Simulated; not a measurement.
# RbH2: a trial structure relaxed, part 2 of 2

Aim: relax a trial structure of RbH2 and see where it ends.

DFT PBE, scalar-relativistic, plane waves, PAW. Earlier steps stand in the parts before.

## (4) Relaxing again on a mesh for the new cell

input.yaml

```yaml
crystal:
  lattice:
    - [4.7858012071, 0.0, 0.0]
    - [0.0, 4.6588549287, 0.0]
    - [0.0, 0.0, 11.7738692708]
  atoms:
    - { symbol: Rb, position: [0.0, 0.0, 0.835112306] }
    - { symbol: Rb, position: [0.5, 0.5, 0.164887694] }
    - { symbol: H, position: [0.0, 0.5, 0.5314882795] }
    - { symbol: H, position: [0.5, 0.0, 0.4685117205] }
    - { symbol: H, position: [0.0, 0.5, 0.4673324663] }
    - { symbol: H, position: [0.5, 0.0, 0.5326675337] }
basis:
  ecutwfc: 420
kpoints:
  mp_grid: { grid: [8, 8, 4] }
hamiltonian:
  xc: pbe
scf:
  occupations: { method: gaussian, width: 0.1 }
output:
  forces: true
  stress: true
  eigenvalues: true
relax:
  adjacent_minimum: "off"
  f_tol: 0.01
  max_steps: 80
  cell: { stress_tol: 0.05 }
```

Command:

```
dft run input.yaml --threads 1 --pin off --max-ram 2048MiB --backend cpu --events-out ev --progress --plain --runs-dir out
```

Log:

```text
Warning: RAYON_NUM_THREADS=1 ignored (pool sized by the plan → 1); use --threads N
Engine: dft, aarch64-unknown-linux-gnu
Pseudopotentials: kind: paw
Pseudopotential: Rb, paw, valence charge 9, recommended cutoff 420 eV (normal), Rb.paw
Pseudopotential: H, paw, valence charge 1, recommended cutoff 420 eV (normal), H.paw
Functional definition: PBE
  parameter kappa = 0.804
  parameter beta = 0.06672455060314922
  exchange = pbe_x(kappa = kappa, mu = beta*pi^2/3)
  correlation = pbe_c(beta = beta)
Crystal: 6 atoms, lattice volume = 262.514 Å³
Basis set: ecut = 420 eV, 5139 PW (Γ), exchange–correlation on 64×64×160 points (8 copies of the dense FFT grid, shifted against one another)
Bands: 17, of which v1, the nominal top of the filled ones, is band 11 counted from 1 (10 counted from 0)
Symmetry: 8 space group operations
Space group: Pmmn (ITA 59), of the structure as read, at distance tolerance 6.4e-5 Å
k-points: 75 of 256
Non-local potential: Rb, projectors of the file, l = 0: 3, l = 1: 2, l = 2: 2
Non-local potential: H, projectors of the file, l = 0: 2, l = 1: 1
PAW form: soft (Blöchl's): semilocal exchange-correlation on the pseudo side does not see the compensation charge
PAW one-centre angular grid: Rb, 110 points (default); XC on 64 Gauss nodes
PAW one-centre angular grid: H, 110 points (default); XC on 64 Gauss nodes
Initial density: superposition of atomic densities (neutral atoms: chi_scale 0, normalization atom), corrected by the library's trained network
Initial wavefunctions: pseudopotential atomic-orbital guess
Functional: x = pbe(κ = 0.804, μ = 0.2195149727645171), c = pbe(β = 0.06672455060314922)
SCF iter   1: F=—  HF=-6598.136796 eV  |F-HF|=—  |Δ(HF+E_count)|=         —  Δρ=3.67e-3  dr2=3.75e-1  ethr=1.77e-3  ⟨swp⟩=6.9  Hψ=7893  notcnv=0
preconditioner: auto → LDOS  [metal: Δε(μ)=0.057 eV  Ē_g=2.573 eV  σ=0.100 eV  W_gap=0.30  n_scr=26 (ndim 8)  ℏωp=3.2 eV  f_vac=0.067  D(μ)=2.41/eV (n_scr^D=4)  β→1.0]
SCF iter   2: F=—  HF=-6598.003884 eV  |F-HF|=—  |Δ(HF+E_count)|=   1.33e-1  Δρ=2.00e-3  dr2=2.08e-2  ethr=1.70e-3  ⟨swp⟩=3.0  Hψ=2733  notcnv=0  defer=86
SCF iter   3: F=—  HF=-6598.002111 eV  |F-HF|=—  |Δ(HF+E_count)|=   1.77e-3  Δρ=9.72e-4  dr2=4.02e-3  ethr=9.44e-5  ⟨swp⟩=2.2  Hψ=2405  notcnv=0  defer=84
SCF iter   4: F=—  HF=-6598.001554 eV  |F-HF|=—  |Δ(HF+E_count)|=   5.58e-4  Δρ=3.77e-4  dr2=8.96e-4  ethr=1.83e-5  ⟨swp⟩=2.0  Hψ=1806  notcnv=0  defer=84
SCF iter   5: F=—  HF=-6598.001423 eV  |F-HF|=—  |Δ(HF+E_count)|=   1.30e-4  Δρ=1.29e-4  dr2=8.06e-5  ethr=4.07e-6  ⟨swp⟩=2.8  Hψ=1954  notcnv=0  defer=84
SCF iter   6: F=—  HF=-6598.001458 eV  |F-HF|=—  |Δ(HF+E_count)|=   3.45e-5  Δρ=2.06e-5  dr2=2.97e-6  ethr=3.67e-7  ⟨swp⟩=2.5  Hψ=1917  notcnv=0  defer=84
SCF iter   7: F=-6598.001458 eV  HF=-6598.001458 eV  |F-HF|=2.75e-9  |Δ(HF+E_count)|=   4.33e-7  Δρ=3.57e-6  dr2=5.98e-8  ethr=4.55e-10  ⟨swp⟩=12.1  Hψ=9177  notcnv=0
SCF 1 converged in 7 iterations: F = -6598.001458 eV  dr2 = 5.98e-8
relax step   1: F+E_penalty+E_count = -6598.00145804 eV  Δ(F+E_penalty+E_count) = +0.000e0 eV  max|allowed force component| = 6.109e-3 eV/Å  Δτ_max = 0.0000 Å  P = +0.003 GPa  Ω = 262.514 Å³  (7 SCF iters, dr2 threshold 1.00e-7 eV, accepted)
Crystal: 6 atoms, lattice volume = 262.486 Å³
Basis set: ecut = 420 eV, 5127 PW (Γ), exchange–correlation on 64×64×160 points (8 copies of the dense FFT grid, shifted against one another)
Initial density: handed on by an earlier stage of this run
Initial wavefunctions: those handed on with the density
iter 1 solved again at ethr=4.46e-7 eV; its pass at ethr=3.10e-3 eV (dr2=9.82e-5 eV) is discarded
SCF iter   1: F=—  HF=-6598.001800 eV  |F-HF|=—  |Δ(HF+E_count)|=         —  Δρ=1.68e-4  dr2=4.18e-5  ethr=4.46e-7  ⟨swp⟩=3.1  Hψ=8825  notcnv=0
preconditioner: auto → LDOS  [metal: Δε(μ)=0.049 eV  Ē_g=2.406 eV  σ=0.100 eV  W_gap=0.27  n_scr=26 (ndim 8)  ℏωp=3.2 eV  f_vac=0.058  D(μ)=1.12/eV (n_scr^D=2)  β→1.0]
SCF iter   2: F=—  HF=-6598.001784 eV  |F-HF|=—  |Δ(HF+E_count)|=   1.61e-5  Δρ=6.14e-5  dr2=8.74e-6  ethr=1.90e-7  ⟨swp⟩=2.0  Hψ=1455  notcnv=0
SCF iter   3: F=—  HF=-6598.001835 eV  |F-HF|=—  |Δ(HF+E_count)|=   5.08e-5  Δρ=3.78e-6  dr2=2.81e-8  ethr=3.97e-8  ⟨swp⟩=2.0  Hψ=1450  notcnv=0
SCF iter   4: F=-6598.001835 eV  HF=-6598.001835 eV  |F-HF|=3.92e-9  |Δ(HF+E_count)|=   1.89e-8  Δρ=1.16e-6  dr2=6.99e-9  ethr=6.04e-11  ⟨swp⟩=6.9  Hψ=6569  notcnv=0
SCF 2 converged in 4 iterations: F = -6598.001835 eV  dr2 = 6.99e-9
relax step   2: F+E_penalty+E_count = -6598.00183511 eV  Δ(F+E_penalty+E_count) = -3.771e-4 eV  max|allowed force component| = 3.293e-3 eV/Å  Δτ_max = 0.0019 Å  P = +0.002 GPa  Ω = 262.486 Å³  energy of the carried Pulay correction = +5.814e-6 eV  (4 SCF iters, dr2 threshold 1.33e-8 eV, accepted)
Crystal: 6 atoms, lattice volume = 262.507 Å³
Basis set: ecut = 420 eV, 5135 PW (Γ), exchange–correlation on 64×64×160 points (8 copies of the dense FFT grid, shifted against one another)
iter 1 solved again at ethr=5.80e-6 eV; its pass at ethr=3.10e-3 eV (dr2=1.28e-3 eV) is discarded
SCF iter   1: F=—  HF=-6598.003206 eV  |F-HF|=—  |Δ(HF+E_count)|=         —  Δρ=1.08e-3  dr2=1.72e-3  ethr=5.80e-6  ⟨swp⟩=2.5  Hψ=9383  notcnv=0
preconditioner: auto → LDOS  [insulator: Δε(μ)=0.111 eV  Ē_g=2.410 eV  σ=0.100 eV  W_gap=0.54  n_scr=26 (ndim 8)  ℏωp=3.2 eV  f_vac=0.059  D(μ)=1.04/eV (n_scr^D=2)  ε∞_Penn≈2.8  β→1.0]
SCF iter   2: F=—  HF=-6598.003085 eV  |F-HF|=—  |Δ(HF+E_count)|=   1.21e-4  Δρ=3.86e-4  dr2=3.42e-4  ethr=5.80e-6  ⟨swp⟩=2.0  Hψ=1449  notcnv=0
SCF iter   3: F=—  HF=-6598.002961 eV  |F-HF|=—  |Δ(HF+E_count)|=   1.24e-4  Δρ=2.93e-5  dr2=1.35e-6  ethr=1.55e-6  ⟨swp⟩=2.0  Hψ=1430  notcnv=0
SCF iter   4: F=—  HF=-6598.003004 eV  |F-HF|=—  |Δ(HF+E_count)|=   4.28e-5  Δρ=1.59e-6  dr2=1.19e-8  ethr=6.15e-9  ⟨swp⟩=2.4  Hψ=1555  notcnv=0
SCF iter   5: F=-6598.003004 eV  HF=-6598.003004 eV  |F-HF|=4.35e-10  |Δ(HF+E_count)|=   2.21e-8  Δρ=6.87e-7  dr2=2.07e-9  ethr=4.57e-11  ⟨swp⟩=7.3  Hψ=7114  notcnv=0
SCF 3 converged in 5 iterations: F = -6598.003004 eV  dr2 = 2.07e-9
relax step   3: F+E_penalty+E_count = -6598.00300414 eV  Δ(F+E_penalty+E_count) = -1.169e-3 eV  max|allowed force component| = 6.432e-3 eV/Å  Δτ_max = 0.0135 Å  P = +0.004 GPa  Ω = 262.507 Å³  energy of the carried Pulay correction = -2.624e-6 eV  (5 SCF iters, dr2 threshold 1.00e-8 eV, accepted)
Initial wavefunctions: pseudopotential atomic-orbital guess (no wavefunctions were taken with the density)
iter 1 solved again at ethr=1.97e-7 eV; its pass at ethr=3.10e-3 eV (dr2=4.33e-5 eV) is discarded
SCF iter   1: F=—  HF=-6598.002379 eV  |F-HF|=—  |Δ(HF+E_count)|=         —  Δρ=4.92e-5  dr2=4.26e-7  ethr=1.97e-7  ⟨swp⟩=3.5  Hψ=11739  notcnv=0
preconditioner: auto → LDOS  [insulator: Δε(μ)=0.110 eV  Ē_g=2.410 eV  σ=0.100 eV  W_gap=0.54  n_scr=26 (ndim 8)  ℏωp=3.2 eV  f_vac=0.059  D(μ)=1.04/eV (n_scr^D=2)  ε∞_Penn≈2.8  β→1.0]
SCF iter   2: F=—  HF=-6598.003060 eV  |F-HF|=—  |Δ(HF+E_count)|=   6.80e-4  Δρ=2.90e-6  dr2=2.39e-7  ethr=1.94e-9  ⟨swp⟩=2.4  Hψ=2097  notcnv=0
SCF iter   3: F=—  HF=-6598.003059 eV  |F-HF|=—  |Δ(HF+E_count)|=   6.52e-7  Δρ=2.04e-6  dr2=1.49e-8  ethr=1.09e-9  ⟨swp⟩=2.3  Hψ=1765  notcnv=0
SCF iter   4: F=—  HF=-6598.003060 eV  |F-HF|=—  |Δ(HF+E_count)|=   6.60e-7  Δρ=9.45e-7  dr2=6.48e-9  ethr=6.78e-11  ⟨swp⟩=2.0  Hψ=1954  notcnv=0
SCF iter   5: F=—  HF=-6598.003060 eV  |F-HF|=—  |Δ(HF+E_count)|=   3.60e-9  Δρ=1.38e-7  dr2=1.77e-10  ethr=2.95e-11  ⟨swp⟩=2.0  Hψ=1883  notcnv=0
SCF iter   6: F=-6598.003060 eV  HF=-6598.003060 eV  |F-HF|=7.28e-12  |Δ(HF+E_count)|=  3.48e-10  Δρ=2.87e-8  dr2=6.87e-12  ethr=1.00e-12  ⟨swp⟩=5.2  Hψ=4758  notcnv=0
SCF 4 converged in 6 iterations: F = -6598.003060 eV  dr2 = 6.87e-12
relax step   4: F+E_penalty+E_count = -6598.00305968 eV  Δ(F+E_penalty+E_count) = -5.554e-5 eV  max|allowed force component| = 6.191e-3 eV/Å  Δτ_max = 0.0000 Å  P = +0.004 GPa  Ω = 262.507 Å³  stress off target by 1.33e-2 GPa  SCF on the basis re-selected at this cell (its energy is not comparable with the rows above)  (6 SCF iters)
basis re-selected at this cell: Δ(F+E_penalty+E_count) = -5.554e-5 eV, ΔP = +0.000 GPa vs the last step (what re-selecting the basis moved, of the pressure what is left beyond the Pulay correction that the steps carried, after the strain that the cell walked since its last selection, with what the two solves' SCF thresholds leave and, on support functions, any second-order correction that the steps lacked; it is no measure of the basis error at this ecutwfc). This SCF's stress stands 1.33e-2 GPa from its target on what of the cell is left free (relax.cell.stress_tol is 5.00e-2 GPa) and its largest allowed force component is 6.19e-3 eV/Å (relax.f_tol is 1.00e-2 eV/Å): within both
SCF converged after 6 iterations
Free energy (F): -6598.003060 eV
Harris-Foulkes:  -6598.003060 eV  (|F-HF|=7.28e-12)
Internal energy: -6597.997844 eV  (E = F + TS)
E sigma→0 (E₀):  -6598.000452 eV
Entropy (-TS):   -0.005216 eV (-0.869 meV/atom)
Fermi energy:    1.022048 eV
--- Per-component energies (eV) ---
  E_band       = -285.141748
  E_kinetic    = 434.756391
  E_local      = -1648.949043  (includes V_loc(G=0)·N_el)
  E_nonlocal   = 353.944418
  E_hartree    = 483.531992
  E_xc         = -293.468614
  E_vxc        = -315.208136  (∫ρ·V_xc dr)
  E_paw        = -5238.307417  (= ΣΔE_a)
  E_vpaw       = -76.744398  (= ΣTr[D̂ρ^β])
  E_aug_tail   = -0.004990  (compensation charges beyond the density's cutoff)
  E_ewald      = -689.500582
  E_smearing   = -0.005216  (= −TS)
  E_closure    = -0.000000  (closes the sum)
  Σ components = -6598.003060   (vs F -6598.003060, Δ=0.00e0)
--- Forces (eV/Å), atoms counted from 1 ---
  atom   1  Rb     0.00000000     0.00000000     0.00136410
  atom   2  Rb     0.00000000     0.00000000    -0.00136410
  atom   3  H      0.00000000     0.00000000    -0.00619095
  atom   4  H      0.00000000     0.00000000     0.00619095
  atom   5  H      0.00000000     0.00000000     0.00535165
  atom   6  H      0.00000000     0.00000000    -0.00535165
  max |Σ_I F_I| component: 8.67e-19 eV/Å
--- Stress (GPa, compression-positive) ---
       -0.001383       0.000000       0.000000
        0.000000       0.000566       0.000000
        0.000000       0.000000       0.013281
  P = ⅓ Tr σ = 0.0042 GPa (0.042 kbar)
--- Band table (eV; the first three rows and the last of 75) ---
  k-point 0: bands = ["-28.0581", "-28.0561", "-12.1778", "-12.1327", "-12.0988", "-12.0987", "-12.0874", "-12.0874", "-7.4114", "-6.5748", "-0.6393", "0.1719", "2.4264", "2.4319", "3.2529", "3.7315", "4.4098"]
  k-point 1: bands = ["-28.0581", "-28.0561", "-12.1776", "-12.1328", "-12.0988", "-12.0987", "-12.0874", "-12.0874", "-7.4112", "-6.5749", "-0.6908", "0.3197", "1.8561", "3.0198", "3.2228", "3.7909", "4.2268"]
  k-point 2: bands = ["-28.0581", "-28.0561", "-12.1775", "-12.1330", "-12.0988", "-12.0987", "-12.0874", "-12.0874", "-7.4110", "-6.5750", "-0.7335", "0.4915", "1.5591", "3.1972", "3.3805", "3.8478", "3.9738"]
  k-point 74: bands = ["-28.0506", "-28.0506", "-12.1881", "-12.1881", "-12.1686", "-12.1686", "-12.1348", "-12.1348", "-6.9427", "-6.9427", "1.9928", "1.9928", "2.7321", "2.7321", "3.0738", "3.0738", "3.1454"]
--- Relaxed structure (3 steps of the walk, 3 accepted, 1 SCFs on fresh bases) ---
  F+E_penalty+E_count = -6598.00305968 eV   max|allowed force component| = 6.191e-3 eV/Å   (the final SCF, on the basis selected at the relaxed cell)
  cell:  # Å, volume = 262.5069 Å³
    - [4.7143551056210065, 0.0, 0.0]
    - [0.0, 4.712960248640271, 0.0]
    - [0.0, 0.0, 11.814752569522124]
  atoms:
    - { symbol: Rb, position: [1.5719758342869762e-37, 0.0, 0.8356114732561398] }
    - { symbol: Rb, position: [0.49999999999999994, 0.49999999999999994, 0.16438852674386015] }
    - { symbol: H, position: [-4.715927502860928e-37, 0.49999999999999994, 0.5325969044710006] }
    - { symbol: H, position: [0.49999999999999994, 0.0, 0.46740309552899933] }
    - { symbol: H, position: [4.715927502860928e-37, 0.49999999999999994, 0.46864296065172983] }
    - { symbol: H, position: [0.49999999999999994, 0.0, 0.5313570393482702] }
```

Wall time 53 s (1 thread of Arm Neoverse V2, shared host); peak memory 0.6 GiB.

The steps of the relaxation:

| step | energy from step 1 (eV/cell) | largest force component (eV/Å) | pressure (GPa) | volume (Å³) |
| --- | --- | --- | --- | --- |
| 1 | 0.0000 | 0.0061 | 0.00 | 262.51 |
| 2 | -0.0004 | 0.0033 | 0.00 | 262.49 |
| 3 | -0.0015 | 0.0064 | 0.00 | 262.51 |
| 4 | -0.0016 | 0.0062 | 0.00 | 262.51 |

Step 1 is the start. Step 4 repeats the geometry before it on a plane-wave basis chosen anew for that cell, so its energy need not be comparable with the rows above.

|  | before | after | change |
| --- | --- | --- | --- |
| a (Å) | 4.786 | 4.714 | -1.5 % |
| b (Å) | 4.659 | 4.713 | +1.2 % |
| c (Å) | 11.774 | 11.815 | +0.3 % |
| volume (Å³/atom) | 43.75 | 43.75 | 0.0 % |
| shortest distance (Å) | 0.755 | 0.756 | 0.0 % |
| space group (0.01 Å) | Pmmn | Pmmn | same |

Forces and stress were held to the start's 8 operations: a distortion of lower symmetry was not tested.

## (5) Outcome

This closing draws on all 2 parts. Changes of volume or cell count from the first structure of part 1.

```
                                                              quantity                                                                       value
                                symmetry at the end (tolerance 0.05 Å)                                                space group P4/nmm (No. 129)
                                                     conventional cell  a = 4.714 Å, b = 4.714 Å, c = 11.815 Å, α = 90.00°, β = 90.00°, γ = 90.00°
                                                                volume                                                               43.75 Å³/atom
energy over the elements (uncorrected; H, N, O, F and Cl as molecules)                                                               +0.03 eV/atom
                                                       gap on the mesh                                                                none (metal)
```

In words: The symmetry goes from space group Pmmn (No. 59) to space group P4/nmm (No. 129) (read at 0.05 Å; 0.001 Å gives Pmmn (No. 59)), and the volume per atom grows by 14.4 % from the first guess. The formation energy of this structure is too near zero to say whether it is bound against the elements. No finished test with a distortion of lower symmetry is shown, so the end may be a saddle point.
